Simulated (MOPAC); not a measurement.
# BH2S2Br (SMILES SB(S)Br): MNDO, part 2 of 2

MOPAC 23.2.5.

### 3 The doublet cation: the energy at MNDO

run.mop reads:

```
MNDO DOUBLET CHARGE=1 DISP 1SCF AUX(PRECISION=9) THREADS=1


S     -0.229415 +1     1.300894 +1    -0.455941 +1
B     -0.088261 +1    -0.322215 +1     0.003730 +1
S      1.163962 +1    -0.941410 +1     0.950164 +1
Br    -1.377482 +1    -1.587645 +1    -0.538136 +1
H     -1.318607 +1     1.361162 +1    -1.170248 +1
H      1.912263 +1     0.101031 +1     1.194878 +1
```

Command:

```sh
mopac run.mop
```

run.out:

```text
MOPAC v23.2.5
MNDO CALCULATION RESULTS

 *  MNDO       - The MNDO Hamiltonian to be used
 *  DOUBLET    - SPIN STATE DEFINED AS A DOUBLET
 *
 *
 *
 *                 CHARGE ON SYSTEM = +1
 *
 *
 *
 *  1SCF       - DO 1 SCF AND THEN STOP
 *  THREADS=1  - MULTI-THREADING NOT USED
 *  AUX        - OUTPUT AUXILIARY INFORMATION
 *  DISP       - PRINT DISPERSION AND HYDROGEN BOND ENERGIES
MNDO DOUBLET CHARGE=1 DISP 1SCF AUX(PRECISION=9) THREADS=1

   ATOM   CHEMICAL          X               Y               Z
  NUMBER   SYMBOL      (ANGSTROMS)     (ANGSTROMS)     (ANGSTROMS)

     1       S         -0.22941500  *   1.30089400  *  -0.45594100  *
     2       B         -0.08826100  *  -0.32221500  *   0.00373000  *
     3       S          1.16396200  *  -0.94141000  *   0.95016400  *
     4      Br         -1.37748200  *  -1.58764500  *  -0.53813600  *
     5       H         -1.31860700  *   1.36116200  *  -1.17024800  *
     6       H          1.91226300  *   0.10103100  *   1.19487800  *

          CARTESIAN COORDINATES

    NO.       ATOM           X           Y           Z

     1         S         -0.2294      1.3009     -0.4559
     2         B         -0.0883     -0.3222      0.0037
     3         S          1.1640     -0.9414      0.9502
     4        Br         -1.3775     -1.5876     -0.5381
     5         H         -1.3186      1.3612     -1.1702
     6         H          1.9123      0.1010      1.1949

           Empirical Formula: H2 S2 B Br  =     6 atoms

      MOLECULAR POINT GROUP   :   Cs

 DOUBLET STATE CALCULATION

          UHF CALCULATION, NO. OF ALPHA ELECTRONS =   12
                           NO. OF BETA  ELECTRONS =   11

 -------------------------------------------------------------------------------
 MNDO DOUBLET CHARGE=1 DISP 1SCF AUX(PRECISION=9) THREADS=1

     1SCF WAS SPECIFIED, SO BFGS WAS NOT USED
     SCF FIELD WAS ACHIEVED

                              MNDO CALCULATION

          FINAL HEAT OF FORMATION =        183.12355 KCAL/MOL =     766.18893 KJ/MOL

          TOTAL ENERGY            =     -20667.21040 KCAL/MOL = ELECTRONIC ENERGY + CORE-CORE REPULSION
          ENERGY OF ATOMS         =      20850.33395 KCAL/MOL
                              SUM =        183.12355 KCAL/MOL
          DISPERSION ENERGY       =          0.00000 KCAL/MOL
                              SUM =        183.12355 KCAL/MOL = FINAL HEAT OF FORMATION

          TOTAL ENERGY            =       -896.21507 EV
          ELECTRONIC ENERGY       =      -2079.14768 EV
          CORE-CORE REPULSION     =       1182.93262 EV
          COSMO AREA              =        127.42 SQUARE ANGSTROMS
          COSMO VOLUME            =        118.91 CUBIC ANGSTROMS

          IONIZATION POTENTIAL    =         15.665322 EV
          ALPHA SOMO LUMO (EV)    =        -16.426 -6.355
          BETA  SOMO LUMO (EV)    =        -15.665 -9.462
          NO. OF ALPHA ELECTRONS  =         12
          NO. OF BETA  ELECTRONS  =         11
          MOLECULAR WEIGHT        =        156.8498         POINT GROUP:  Cs

          MOLECULAR DIMENSIONS (Angstroms)

            Atom       Atom       Distance
            H     6    H     5     4.19765
           Br     4    S     1     3.10878
            H     6    B     2     0.00017

          SCF CALCULATIONS        =          1

          WALL-CLOCK TIME         =      0.008 SECONDS
          COMPUTATION TIME        =      0.007 SECONDS

   ATOM   CHEMICAL          X               Y               Z
  NUMBER   SYMBOL      (ANGSTROMS)     (ANGSTROMS)     (ANGSTROMS)

     1       S         -0.22941500  *   1.30089400  *  -0.45594100  *
     2       B         -0.08826100  *  -0.32221500  *   0.00373000  *
     3       S          1.16396200  *  -0.94141000  *   0.95016400  *
     4      Br         -1.37748200  *  -1.58764500  *  -0.53813600  *
     5       H         -1.31860700  *   1.36116200  *  -1.17024800  *
     6       H          1.91226300  *   0.10103100  *   1.19487800  *

                             CARTESIAN COORDINATES

   1    S       -0.229415000     1.300894000    -0.455941000
   2    B       -0.088261000    -0.322215000     0.003730000
   3    S        1.163962000    -0.941410000     0.950164000
   4   Br       -1.377482000    -1.587645000    -0.538136000
   5    H       -1.318607000     1.361162000    -1.170248000
   6    H        1.912263000     0.101031000     1.194878000

           Empirical Formula: H2 S2 B Br  =     6 atoms

      MOLECULAR POINT GROUP   :   Cs

          ALPHA EIGENVALUES
 -34.04278 -31.24006 -30.94208 -25.28481 -22.72361 -21.13716 -19.39070 -19.12837
 -18.27734 -17.27853 -16.47851 -16.42592  -6.35538  -5.62072  -5.02689  -4.59419
  -3.20790  -2.81628

           BETA EIGENVALUES
 -33.59119 -31.00115 -30.05105 -25.02313 -22.54022 -20.92573 -18.72592 -18.24717
 -18.04989 -16.41268 -15.66532  -9.46230  -6.23269  -5.28143  -4.84230  -4.44212
  -3.11723  -2.66732

              NET ATOMIC CHARGES AND DIPOLE CONTRIBUTIONS

  ATOM NO.   TYPE          CHARGE      No. of ELECS.   s-Pop       p-Pop
    1          S           0.661465        5.3385     1.80944     3.52910
    2          B          -0.654241        3.6542     1.29204     2.36221
    3          S           0.827473        5.1725     1.82538     3.34715
    4         Br           0.110681        6.8893     1.98437     4.90495
    5          H           0.058218        0.9418     0.94178
    6          H          -0.003595        1.0036     1.00360
 DIPOLE           X         Y         Z       TOTAL
 POINT-CHG.     5.505     4.532     2.512     7.560
 HYBRID        -1.175     0.371    -0.840     1.492
 SUM            4.329     4.903     1.671     6.751

          ATOMIC ORBITAL ELECTRON POPULATIONS

     Atom    s        px        py        pz
    1  S   1.80944   1.18758   1.12294   1.21858
    2  B   1.29204   0.80490   0.85715   0.70015
    3  S   1.82538   1.03983   1.16334   1.14398
    4 Br   1.98437   1.50363   1.56017   1.84116
    5  H   0.94178
    6  H   1.00360

                    (SZ)    =    0.500000
                    (S**2)  =    0.824854

          ATOMIC ORBITAL SPIN POPULATIONS

    Atom   Total    s     px     py     pz
         Atomic
    1  S  0.6095  0.014  0.170  0.038  0.388
    2  B -0.2546 -0.020 -0.069 -0.026 -0.140
    3  S  0.7281  0.015  0.211  0.037  0.465
    4 Br -0.0290 -0.000 -0.008  0.001 -0.023
    5  H -0.0254 -0.025
    6  H -0.0286 -0.029

 *                    *
 * JOB ENDED NORMALLY *
 *                    *

 TOTAL JOB TIME:             0.01 SECONDS

 == MOPAC DONE ==
```

It took 0.04 s on 1 thread of AMD EPYC 9R45 (Zen 5), shared host.

### 4 Summary of results

What follows sums up all 2 parts.

Level: MNDO.

| quantity | value |
| --- | --- |
| run 2, MNDO: heat of formation | -44.6 kcal/mol |
| run 2, MNDO: lowest harmonic wavenumber | 198 cm⁻¹ |
| run 2, MNDO: highest harmonic wavenumber | 2979 cm⁻¹ |
| run 2, MNDO: zero-point energy | 71.9 kJ/mol |
| doublet cation: total energy | -32.93530 Eh |
| doublet cation: HOMO energy (over α and β) | -15.66 eV |
| doublet cation: LUMO energy (over α and β) | -9.46 eV |
| doublet cation: heat of formation | 183.1 kcal/mol |
| doublet cation: ⟨S²⟩ | 0.825 |
| vertical ionisation energy (to the doublet cation) | 9.875 eV |

In words: The vertical ionisation energy comes to 9.87 eV (953 kJ/mol). All 12 modes (run 2, MNDO) are real, so the shape is a minimum at this level.
